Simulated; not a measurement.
# Cd: one candidate structure, part 2 of 2

Where does Cd go from the start given, trigonal selenium type (P3_121, No. 152)?

DFT r2SCAN, scalar-relativistic, plane waves, PAW. Earlier steps stand in the parts before.

### Step 4. The relaxation

File input.yaml:

```yaml
crystal:
  lattice:
    - [2.2129323482, 1.2776370869, 1.4418309631]
    - [-2.2129323482, 1.2776370869, 1.4418309631]
    - [0.0, -2.5552741738, 1.4418309631]
  atoms:
    - { symbol: Cd, position: [0.5, 0.5, 0.5] }
basis:
  ecutwfc: 500
kpoints:
  mp_grid: { grid: [21, 21, 21] }
hamiltonian:
  xc: r2scan
scf:
  occupations: { method: gaussian, width: 0.1 }
output:
  forces: true
  stress: true
  eigenvalues: true
relax:
  adjacent_minimum: "off"
  f_tol: 0.01
  max_steps: 80
  cell: { stress_tol: 0.05 }
```

The log of the run:

```text
Warning: RAYON_NUM_THREADS=4 ignored (pool sized by the plan → 4); use --threads N
Engine: dft, x86_64-unknown-linux-gnu
Pseudopotentials: kind: paw
Pseudopotential: Cd, paw, valence charge 20, recommended cutoff 500 eV (meta_gga), Cd.paw
Functional definition: r2SCAN
  parameter k0 = 0.174
  parameter k1 = 0.065
  parameter a1 = 4.9479
  exchange = r2scan_x(k0 = k0, k1 = k1, a1 = a1)
  correlation = r2scan_c
Crystal: 1 atoms, lattice volume = 24.459 Å³
Basis set: ecut = 500 eV, 605 PW (Γ), exchange–correlation on 96×96×96 points (64 copies of the dense FFT grid, shifted against one another)
Bands: 14, of which v1, the nominal top of the filled ones, is band 10 counted from 1 (9 counted from 0)
Symmetry: 12 space group operations
Space group: R-3m (ITA 166), of the structure as read, at distance tolerance 2.9e-5 Å
k-points: 891 of 9261
Non-local potential: Cd, projectors of the file, l = 0: 3, l = 1: 2, l = 2: 2, l = 3: 1
PAW form: soft (Blöchl's): semilocal exchange-correlation on the pseudo side does not see the compensation charge
PAW frozen core: Cd, regenerated for the run's functional (the file was generated under x = pbe(κ = 0.804, μ = 0.2195149727645171), c = pbe(β = 0.06672455060314922))
PAW one-centre angular grid: Cd, 590 points (default); XC on 160 Gauss nodes
Initial density: superposition of atomic densities (neutral atoms: chi_scale 0, normalization atom), corrected by the library's trained network
Initial wavefunctions: pseudopotential atomic-orbital guess
Functional: x = r2scan, c = r2scan; τ floored in thin density (d = 2e-4 eV/Å³)
SCF iter   1: F=—  HF=-8268.038802 eV  |F-HF|=—  |Δ(HF+E_count)|=         —  Δρ=5.82e-3  dr2=5.17e-3  dr2_τ=4.14e-3  ethr=1.77e-3  ⟨swp⟩=5.2  Hψ=63784  notcnv=0
preconditioner: auto → none  [metal: Δε(μ)=0.010 eV  Ē_g=16.968 eV  σ=0.100 eV  W_gap=0.06  n_scr=6 (ndim 8)  ℏωp=26.0 eV  f_vac=0.001  D(μ)=0.38/eV (n_scr^D=0)  sad-step TF]
SCF iter   2: F=—  HF=-8268.041560 eV  |F-HF|=—  |Δ(HF+E_count)|=   2.76e-3  Δρ=3.40e-3  dr2=1.87e-3  dr2_τ=2.21e-4  ethr=2.58e-5  ⟨swp⟩=2.0  Hψ=23606  notcnv=0  defer=40
SCF iter   3: F=—  HF=-8268.041219 eV  |F-HF|=—  |Δ(HF+E_count)|=   3.41e-4  Δρ=2.53e-4  dr2=6.82e-6  dr2_τ=2.91e-6  ethr=9.36e-6  ⟨swp⟩=2.0  Hψ=17079  notcnv=0  defer=40
SCF iter   4: F=—  HF=-8268.041242 eV  |F-HF|=—  |Δ(HF+E_count)|=   2.24e-5  Δρ=4.98e-5  dr2=3.44e-7  dr2_τ=3.02e-8  ethr=3.41e-8  ⟨swp⟩=2.0  Hψ=21324  notcnv=0  defer=40
SCF iter   5: F=—  HF=-8268.041243 eV  |F-HF|=—  |Δ(HF+E_count)|=   9.97e-7  Δρ=2.67e-5  dr2=1.30e-7  dr2_τ=3.80e-9  ethr=1.72e-9  ⟨swp⟩=2.0  Hψ=21313  notcnv=0  defer=40
SCF iter   6: F=-8268.041243 eV  HF=-8268.041243 eV  |F-HF|=3.09e-10  |Δ(HF+E_count)|=   2.74e-8  Δρ=3.00e-6  dr2=1.13e-9  dr2_τ=1.56e-10  ethr=5.00e-10  ⟨swp⟩=5.3  Hψ=53412  notcnv=0
SCF 1 converged in 6 iterations: F = -8268.041243 eV  dr2 = 1.13e-9
relax step   1: F+E_penalty+E_count = -8268.04124260 eV  Δ(F+E_penalty+E_count) = +0.000e0 eV  max|allowed force component| = 0.000e0 eV/Å  Δτ_max = 0.0000 Å  P = +0.583 GPa  Ω = 24.459 Å³  (6 SCF iters, dr2 threshold 1.00e-7 eV, accepted)
Crystal: 1 atoms, lattice volume = 24.664 Å³
Basis set: ecut = 500 eV, 623 PW (Γ), exchange–correlation on 96×96×96 points (64 copies of the dense FFT grid, shifted against one another)
Initial density: handed on by an earlier stage of this run
Initial wavefunctions: those handed on with the density
iter 1 solved again at ethr=1.01e-6 eV; its pass at ethr=3.10e-3 eV (dr2=2.03e-4 eV) is discarded
SCF iter   1: F=—  HF=-8268.018229 eV  |F-HF|=—  |Δ(HF+E_count)|=         —  Δρ=1.19e-3  dr2=2.18e-4  dr2_τ=2.44e-2  ethr=1.01e-6  ⟨swp⟩=1.7  Hψ=93350  notcnv=0
preconditioner: auto → none  [metal: Δε(μ)=0.005 eV  Ē_g=16.819 eV  σ=0.100 eV  W_gap=0.03  n_scr=6 (ndim 8)  ℏωp=25.9 eV  f_vac=0.000  D(μ)=0.32/eV (n_scr^D=0)]
SCF iter   2: F=—  HF=-8268.048908 eV  |F-HF|=—  |Δ(HF+E_count)|=   3.07e-2  Δρ=9.89e-4  dr2=1.76e-4  dr2_τ=8.68e-6  ethr=1.01e-6  ⟨swp⟩=2.9  Hψ=25824  notcnv=0
SCF iter   3: F=—  HF=-8268.048956 eV  |F-HF|=—  |Δ(HF+E_count)|=   4.82e-5  Δρ=6.22e-4  dr2=7.17e-5  dr2_τ=3.72e-6  ethr=8.82e-7  ⟨swp⟩=2.0  Hψ=17785  notcnv=0
SCF iter   4: F=—  HF=-8268.048999 eV  |F-HF|=—  |Δ(HF+E_count)|=   4.25e-5  Δρ=3.48e-4  dr2=2.16e-5  dr2_τ=1.08e-6  ethr=3.59e-7  ⟨swp⟩=1.9  Hψ=13464  notcnv=0
SCF iter   5: F=-8268.049016 eV  HF=-8268.049016 eV  |F-HF|=7.17e-9  |Δ(HF+E_count)|=   1.77e-5  Δρ=1.11e-5  dr2=1.52e-8  dr2_τ=1.75e-9  ethr=5.00e-10  ⟨swp⟩=4.3  Hψ=72407  notcnv=0
SCF 2 converged in 5 iterations: F = -8268.049016 eV  dr2 = 1.52e-8
relax step   2: F+E_penalty+E_count = -8268.04901643 eV  Δ(F+E_penalty+E_count) = -7.774e-3 eV  max|allowed force component| = 0.000e0 eV/Å  Δτ_max = 0.0000 Å  P = -0.140 GPa  Ω = 24.664 Å³  energy of the carried Pulay correction = -1.160e-4 eV  (5 SCF iters, dr2 threshold 1.00e-7 eV, accepted)
Crystal: 1 atoms, lattice volume = 24.321 Å³
Basis set: ecut = 500 eV, 599 PW (Γ), exchange–correlation on 96×96×96 points (64 copies of the dense FFT grid, shifted against one another)
iter 1 solved again at ethr=4.22e-7 eV; its pass at ethr=3.10e-3 eV (dr2=8.45e-5 eV) is discarded
SCF iter   1: F=—  HF=-8267.940044 eV  |F-HF|=—  |Δ(HF+E_count)|=         —  Δρ=1.28e-3  dr2=8.68e-5  dr2_τ=9.59e-2  ethr=4.22e-7  ⟨swp⟩=2.1  Hψ=96668  notcnv=0
preconditioner: auto → none  [metal: Δε(μ)=0.028 eV  Ē_g=16.916 eV  σ=0.100 eV  W_gap=0.15  n_scr=6 (ndim 8)  ℏωp=26.1 eV  f_vac=0.000  D(μ)=0.33/eV (n_scr^D=0)]
SCF iter   2: F=—  HF=-8268.063891 eV  |F-HF|=—  |Δ(HF+E_count)|=   1.24e-1  Δρ=1.41e-3  dr2=3.55e-4  dr2_τ=3.07e-5  ethr=4.22e-7  ⟨swp⟩=3.0  Hψ=30455  notcnv=0
SCF iter   3: F=—  HF=-8268.064181 eV  |F-HF|=—  |Δ(HF+E_count)|=   2.90e-4  Δρ=1.10e-3  dr2=2.10e-4  dr2_τ=1.73e-5  ethr=4.22e-7  ⟨swp⟩=2.3  Hψ=16178  notcnv=0
SCF iter   4: F=—  HF=-8268.064273 eV  |F-HF|=—  |Δ(HF+E_count)|=   9.12e-5  Δρ=8.73e-4  dr2=1.28e-4  dr2_τ=1.68e-5  ethr=4.22e-7  ⟨swp⟩=1.1  Hψ=12530  notcnv=0
SCF iter   5: F=—  HF=-8268.064451 eV  |F-HF|=—  |Δ(HF+E_count)|=   1.78e-4  Δρ=5.73e-4  dr2=4.80e-5  dr2_τ=5.04e-6  ethr=4.22e-7  ⟨swp⟩=2.1  Hψ=16926  notcnv=0
SCF iter   6: F=—  HF=-8268.064517 eV  |F-HF|=—  |Δ(HF+E_count)|=   6.63e-5  Δρ=2.73e-4  dr2=1.62e-5  dr2_τ=9.17e-7  ethr=2.40e-7  ⟨swp⟩=2.0  Hψ=21406  notcnv=0
SCF iter   7: F=—  HF=-8268.064533 eV  |F-HF|=—  |Δ(HF+E_count)|=   1.56e-5  Δρ=1.97e-4  dr2=8.12e-6  dr2_τ=3.78e-7  ethr=8.09e-8  ⟨swp⟩=2.1  Hψ=14386  notcnv=0
SCF iter   8: F=—  HF=-8268.064538 eV  |F-HF|=—  |Δ(HF+E_count)|=   5.06e-6  Δρ=6.66e-5  dr2=7.65e-7  dr2_τ=5.76e-8  ethr=4.06e-8  ⟨swp⟩=2.4  Hψ=16448  notcnv=0
SCF iter   9: F=—  HF=-8268.064538 eV  |F-HF|=—  |Δ(HF+E_count)|=   1.42e-7  Δρ=4.27e-5  dr2=2.79e-7  dr2_τ=1.77e-8  ethr=3.83e-9  ⟨swp⟩=1.1  Hψ=12570  notcnv=0
SCF iter  10: F=-8268.064538 eV  HF=-8268.064538 eV  |F-HF|=4.15e-9  |Δ(HF+E_count)|=   2.20e-7  Δρ=2.78e-6  dr2=1.21e-9  dr2_τ=6.12e-11  ethr=5.00e-10  ⟨swp⟩=2.3  Hψ=46340  notcnv=0
the search or the solves at the SCF's close seem to have found levels that the self-consistency loop had missed (the run counts 1). By its estimate they hold under 1e-12 electrons; where the run keeps them, the occupations were computed again with them
SCF 3 converged in 10 iterations: F = -8268.064538 eV  dr2 = 1.21e-9
relax step   3: F+E_penalty+E_count = -8268.06453810 eV  Δ(F+E_penalty+E_count) = -1.552e-2 eV  max|allowed force component| = 0.000e0 eV/Å  Δτ_max = 0.0000 Å  P = -0.440 GPa  Ω = 24.321 Å³  energy of the carried Pulay correction = +7.088e-5 eV  (10 SCF iters, dr2 threshold 1.00e-7 eV, accepted)
[... from here on, the SCF cycles and remarks between the steps are left out ...]
relax step   4: F+E_penalty+E_count = -8268.08040232 eV  Δ(F+E_penalty+E_count) = -1.586e-2 eV  max|allowed force component| = 0.000e0 eV/Å  Δτ_max = 0.0000 Å  P = -0.475 GPa  Ω = 23.759 Å³  energy of the carried Pulay correction = +3.853e-4 eV  (7 SCF iters, dr2 threshold 1.00e-7 eV, accepted)
relax step   5: F+E_penalty+E_count = -8268.09486274 eV  Δ(F+E_penalty+E_count) = -1.446e-2 eV  max|allowed force component| = 0.000e0 eV/Å  Δτ_max = 0.0000 Å  P = -0.173 GPa  Ω = 23.012 Å³  energy of the carried Pulay correction = +8.177e-4 eV  (8 SCF iters, dr2 threshold 1.00e-7 eV, accepted)
relax step   6: F+E_penalty+E_count = -8268.10214044 eV  Δ(F+E_penalty+E_count) = -7.278e-3 eV  max|allowed force component| = 0.000e0 eV/Å  Δτ_max = 0.0000 Å  P = +0.221 GPa  Ω = 22.279 Å³  energy of the carried Pulay correction = +1.255e-3 eV  (8 SCF iters, dr2 threshold 1.00e-7 eV, accepted)
relax step   7: F+E_penalty+E_count = -8268.10214323 eV  Δ(F+E_penalty+E_count) = -2.792e-6 eV  max|allowed force component| = 0.000e0 eV/Å  Δτ_max = 0.0000 Å  P = -0.044 GPa  Ω = 22.424 Å³  energy of the carried Pulay correction = +1.167e-3 eV  (5 SCF iters, dr2 threshold 1.00e-7 eV, accepted)
relax step   8: F+E_penalty+E_count = -8268.10215432 eV  Δ(F+E_penalty+E_count) = -1.109e-5 eV  max|allowed force component| = 0.000e0 eV/Å  Δτ_max = 0.0000 Å  P = -0.018 GPa  Ω = 22.429 Å³  energy of the carried Pulay correction = +1.164e-3 eV  (4 SCF iters, dr2 threshold 1.27e-8 eV, accepted)
relax step   9: F+E_penalty+E_count = -8268.10214138 eV  Δ(F+E_penalty+E_count) = +1.294e-5 eV  max|allowed force component| = 0.000e0 eV/Å  Δτ_max = 0.0000 Å  P = +0.010 GPa  Ω = 22.464 Å³  energy of the carried Pulay correction = +1.143e-3 eV  (10 SCF iters, accepted)
relax step  10: F+E_penalty+E_count = -8268.10292507 eV  Δ(F+E_penalty+E_count) = -7.837e-4 eV  max|allowed force component| = 0.000e0 eV/Å  Δτ_max = 0.0000 Å  P = +0.028 GPa  Ω = 22.464 Å³  stress off target by 8.20e-2 GPa  SCF on the basis re-selected at this cell (its energy is not comparable with the rows above)  (7 SCF iters)
relax step  11: F+E_penalty+E_count = -8268.10303862 eV  Δ(F+E_penalty+E_count) = -1.135e-4 eV  max|allowed force component| = 0.000e0 eV/Å  Δτ_max = 0.0000 Å  P = -0.001 GPa  Ω = 22.406 Å³  energy of the carried Pulay correction = +3.144e-5 eV  (8 SCF iters, dr2 threshold 1.68e-8 eV, accepted)
relax step  12: F+E_penalty+E_count = -8268.10306450 eV  Δ(F+E_penalty+E_count) = -2.589e-5 eV  max|allowed force component| = 0.000e0 eV/Å  Δτ_max = 0.0000 Å  P = +0.002 GPa  Ω = 22.375 Å³  energy of the carried Pulay correction = +4.841e-5 eV  (10 SCF iters, accepted)
iter 1 solved again at ethr=6.93e-10 eV; its pass at ethr=3.10e-3 eV (dr2=1.39e-7 eV) is discarded
SCF iter   1: F=—  HF=-8268.103025 eV  |F-HF|=—  |Δ(HF+E_count)|=         —  Δρ=1.84e-5  dr2=8.38e-9  dr2_τ=2.74e-7  ethr=6.93e-10  ⟨swp⟩=3.5  Hψ=102853  notcnv=0
preconditioner: auto → Kerker (q_TF=auto, 2.678 Å⁻¹)  [metal: Δε(μ)=0.004 eV  Ē_g=17.274 eV  σ=0.100 eV  W_gap=0.02  n_scr=12 (ndim 8)  ℏωp=27.2 eV  f_vac=0.000  D(μ)=0.31/eV (n_scr^D=0)]
SCF iter   2: F=—  HF=-8268.103025 eV  |F-HF|=—  |Δ(HF+E_count)|=   7.43e-8  Δρ=9.59e-6  dr2=2.27e-9  dr2_τ=3.78e-9  ethr=4.19e-11  ⟨swp⟩=2.0  Hψ=21399  notcnv=0
SCF iter   3: F=—  HF=-8268.103025 eV  |F-HF|=—  |Δ(HF+E_count)|=   9.30e-9  Δρ=6.27e-7  dr2=1.93e-11  dr2_τ=2.50e-11  ethr=1.14e-11  ⟨swp⟩=2.0  Hψ=21394  notcnv=0
SCF iter   4: F=-8268.103025 eV  HF=-8268.103025 eV  |F-HF|=2.00e-11  |Δ(HF+E_count)|=  2.67e-10  Δρ=2.00e-7  dr2=2.99e-12  dr2_τ=1.38e-12  ethr=1.00e-12  ⟨swp⟩=5.1  Hψ=48087  notcnv=0
SCF 13 converged in 4 iterations: F = -8268.103025 eV  dr2 = 2.99e-12
relax step  13: F+E_penalty+E_count = -8268.10302531 eV  Δ(F+E_penalty+E_count) = +3.920e-5 eV  max|allowed force component| = 0.000e0 eV/Å  Δτ_max = 0.0000 Å  P = +0.001 GPa  Ω = 22.375 Å³  stress off target by 3.27e-3 GPa  SCF on the basis re-selected at this cell (its energy is not comparable with the rows above)  (4 SCF iters)
basis re-selected at this cell: Δ(F+E_penalty+E_count) = +3.920e-5 eV, ΔP = -0.001 GPa vs the last step (what re-selecting the basis moved, of the pressure what is left beyond the Pulay correction that the steps carried, after the strain that the cell walked since its last selection, with what the two solves' SCF thresholds leave and, on support functions, any second-order correction that the steps lacked; it is no measure of the basis error at this ecutwfc). This SCF's stress stands 3.27e-3 GPa from its target on what of the cell is left free (relax.cell.stress_tol is 5.00e-2 GPa) and its largest allowed force component is 0.00e0 eV/Å (relax.f_tol is 1.00e-2 eV/Å): within both
SCF converged after 4 iterations
Free energy (F): -8268.103025 eV
Harris-Foulkes:  -8268.103025 eV  (|F-HF|=2.00e-11)
Internal energy: -8268.101474 eV  (E = F + TS)
E sigma→0 (E₀):  -8268.102250 eV
Entropy (-TS):   -0.001551 eV (-1.551 meV/atom)
Fermi energy:    14.024537 eV
--- Per-component energies (eV) ---
  E_band       = -430.465180
  E_kinetic    = 505.509395
  E_local      = -2994.645272  (includes V_loc(G=0)·N_el)
  E_nonlocal   = 32.788276
  E_hartree    = 1406.986295
  E_xc         = -168.772978
  E_vxc        = -246.933153  (∫ρ·V_xc dr)
  E_paw        = -4104.518771  (= ΣΔE_a)
  E_vpaw       = -558.793883  (= ΣTr[D̂ρ^β])
  E_aug_tail   = 0.000006  (compensation charges beyond the density's cutoff)
  E_vtau       = 17.636911  (kinetic-family band-sum trace: ∫τ·v_τ [+ j·A + Jᵃ·Aᵃ] dr)
  E_ewald      = -2944.883652
  E_core_change = -0.564771  (= ΣΔE_core)
  E_smearing   = -0.001551  (= −TS)
  E_closure    = -0.000000  (closes the sum)
  Σ components = -8268.103025   (vs F -8268.103025, Δ=0.00e0)
--- Forces (eV/Å), atoms counted from 1 ---
  atom   1  Cd    -0.00000000    -0.00000000     0.00000000
  max |Σ_I F_I| component: 5.05e-29 eV/Å
--- Stress (GPa, compression-positive) ---
        0.003269       0.000000      -0.000000
       -0.000000       0.003269      -0.000000
        0.000000      -0.000000      -0.002784
  P = ⅓ Tr σ = 0.0013 GPa (0.013 kbar)
--- Band table (eV; the first three rows and the last of 891) ---
  k-point 0: bands = ["-92.0364", "-52.1579", "-52.1452", "-52.1452", "4.0305", "4.0305", "4.5594", "4.9744", "4.9744", "5.0626", "27.7164", "27.7164", "28.4991", "30.9853"]
  k-point 1: bands = ["-92.0363", "-52.1582", "-52.1459", "-52.1452", "4.0268", "4.0420", "4.5665", "4.9704", "4.9734", "5.1191", "27.1262", "27.6395", "28.2027", "30.8842"]
  k-point 2: bands = ["-92.0361", "-52.1591", "-52.1478", "-52.1451", "4.0159", "4.0686", "4.5893", "4.9598", "4.9707", "5.2933", "25.6144", "27.4207", "27.8796", "30.5901"]
  k-point 890: bands = ["-92.0296", "-52.1872", "-52.1872", "-52.1725", "3.7822", "3.7859", "4.8973", "5.3901", "5.3942", "17.0743", "17.3985", "18.3256", "20.5331", "22.3484"]
--- Relaxed structure (11 steps of the walk, 11 accepted, 2 SCFs on fresh bases) ---
  F+E_penalty+E_count = -8268.10302531 eV   max|allowed force component| = 0.000e0 eV/Å   (the final SCF, on the basis selected at the relaxed cell)
  cell:  # Å, volume = 22.3750 Å³
    - [2.390104266477293, 1.3799273416419382, 1.1306771810945178]
    - [-2.390104266477293, 1.3799273416419382, 1.1306771810945178]
    - [-2.3196998203541934e-33, -2.759854683283877, 1.1306771810945178]
  atoms:
    - { symbol: Cd, position: [0.49999999999999994, 0.49999999999999994, 0.5] }
```

Run time: 55 s. Hardware: 4 threads of an x86-64 CPU, shared host; peak memory 0.8 GiB.

Relaxation path:

```
step  E - E(step 1) (eV/cell)  largest force component (eV/Å)  pressure (GPa)  volume (Å³)
   1                   0.0000                          0.0000            0.58        24.46
   2                  -0.0078                          0.0000           -0.14        24.66
   3                  -0.0233                          0.0000           -0.44        24.32
   4                  -0.0392                          0.0000           -0.48        23.76
   5                  -0.0536                          0.0000           -0.17        23.01
   6                  -0.0609                          0.0000            0.22        22.28
   7                  -0.0609                          0.0000           -0.04        22.42
   8                  -0.0609                          0.0000           -0.02        22.43
   9                  -0.0609                          0.0000            0.01        22.46
  10                  -0.0617                          0.0000            0.03        22.46
  11                  -0.0618                          0.0000            0.00        22.41
  12                  -0.0618                          0.0000            0.00        22.37
  13                  -0.0618                          0.0000            0.00        22.37
```

Step 1 is the start. Steps 10, 13 each repeat the geometry before them on a plane-wave basis chosen anew, so the energy can jump there without any move.

Lengths and angles in the start's conventional setting:

|  | before | after | change |
| --- | --- | --- | --- |
| a (Å) | 4.426 | 4.780 | +8.0 % |
| b (Å) | 4.426 | 4.780 | +8.0 % |
| c (Å) | 4.325 | 3.392 | -21.6 % |
| volume (Å³/atom) | 24.46 | 22.37 | -8.5 % |
| shortest distance (Å) | 2.934 | 2.982 | +1.7 % |
| space group (0.01 Å) | R-3m | R-3m | same |

Forces and stress were held to the start's 12 operations: a distortion of lower symmetry was not tested.

### Step 5. Second relaxation

input.yaml, as its differences from that of step 4:

```diff
@@ -2,5 +2,5 @@
   lattice:
-    - [2.2129323482, 1.2776370869, 1.4418309631]
-    - [-2.2129323482, 1.2776370869, 1.4418309631]
-    - [0.0, -2.5552741738, 1.4418309631]
+    - [2.3901042665, 1.3799273416, 1.1306771811]
+    - [-2.3901042665, 1.3799273416, 1.1306771811]
+    - [0.0, -2.7598546833, 1.1306771811]
   atoms:
```

The log of the run (excerpt; [...] marks lines left out):

```text
Warning: RAYON_NUM_THREADS=4 ignored (pool sized by the plan → 4); use --threads N
[...]
[... 3 set-up lines as earlier in the session ...]
[...]
Crystal: 1 atoms, lattice volume = 22.375 Å³
Basis set: ecut = 500 eV, 587 PW (Γ), exchange–correlation on 96×96×96 points (64 copies of the dense FFT grid, shifted against one another)
Bands: 14, of which v1, the nominal top of the filled ones, is band 10 counted from 1 (9 counted from 0)
[... 1 set-up line as earlier in the session ...]
Space group: R-3m (ITA 166), of the structure as read, at distance tolerance 2.8e-5 Å
k-points: 891 of 9261
[...]
SCF iter   1: F=—  HF=-8268.101344 eV  |F-HF|=—  |Δ(HF+E_count)|=         —  Δρ=6.05e-3  dr2=4.38e-3  dr2_τ=5.57e-3  ethr=1.77e-3  ⟨swp⟩=5.1  Hψ=63352  notcnv=0
[...]
Fermi energy:    14.024537 eV
[...]
--- Forces (eV/Å), atoms counted from 1 ---
  atom   1  Cd     0.00000000    -0.00000000     0.00000000
[...]
--- Stress (GPa, compression-positive) ---
        0.003265       0.000000       0.000000
        0.000000       0.003265       0.000000
        0.000000       0.000000      -0.002782
  P = ⅓ Tr σ = 0.0012 GPa (0.012 kbar)
--- Band table (eV; the first three rows and the last of 891) ---
  k-point 0: bands = ["-92.0364", "-52.1579", "-52.1452", "-52.1452", "4.0305", "4.0305", "4.5594", "4.9744", "4.9744", "5.0626", "27.7164", "27.7164", "28.4991", "30.9853"]
[...]
--- Relaxed structure (1 steps of the walk, 1 accepted, 1 SCFs on fresh bases) ---
  F+E_penalty+E_count = -8268.10302531 eV   max|allowed force component| = 0.000e0 eV/Å   (the final SCF, on the basis selected at the relaxed cell)
  cell:  # Å, volume = 22.3750 Å³
    - [2.3901042664811945, 1.379927341627524, 1.1306771811203407]
    - [-2.3901042664811945, 1.379927341627524, 1.1306771811203407]
    - [0.0, -2.759854683305048, 1.1306771810593186]
  atoms:
    - { symbol: Cd, position: [0.5, 0.5, 0.5] }
```

It took 8.2 s on 4 threads of an x86-64 CPU, shared host; peak memory 0.73 GiB.

Step by step:

```
step  energy from step 1 (eV/cell)  largest force component (eV/Å)  pressure (GPa)  volume (Å³)
   1                        0.0000                          0.0000            0.00        22.37
   2                        0.0000                          0.0000            0.00        22.37
```

Step 1 is the start. Step 2 repeats the geometry before it on a plane-wave basis chosen anew for that cell, so its energy need not be comparable with the rows above.

Lengths and angles in the start's conventional setting:

|  | before | after | change |
| --- | --- | --- | --- |
| a (Å) | 4.780 | 4.780 | 0.0 % |
| b (Å) | 4.780 | 4.780 | 0.0 % |
| c (Å) | 3.392 | 3.392 | 0.0 % |
| volume (Å³/atom) | 22.37 | 22.37 | 0.0 % |
| shortest distance (Å) | 2.982 | 2.982 | 0.0 % |
| space group (0.01 Å) | R-3m | R-3m | same |

Forces and stress were held to the start's 12 operations: a distortion of lower symmetry was not tested.

### Step 6. Results

This closing draws on all 2 parts. Changes of volume or cell count from the first structure of part 1.

```
           quantity                                                                       value
cell (conventional)  a = 4.780 Å, b = 4.780 Å, c = 3.392 Å, α = 90.00°, β = 90.00°, γ = 120.00°
        space group                                                              R-3m (No. 166)
             volume                                                               22.37 Å³/atom
    gap on the mesh                                                                none (metal)
```

**Reading.** The structure ended in another space group than at the start: P3_121 to R-3m.
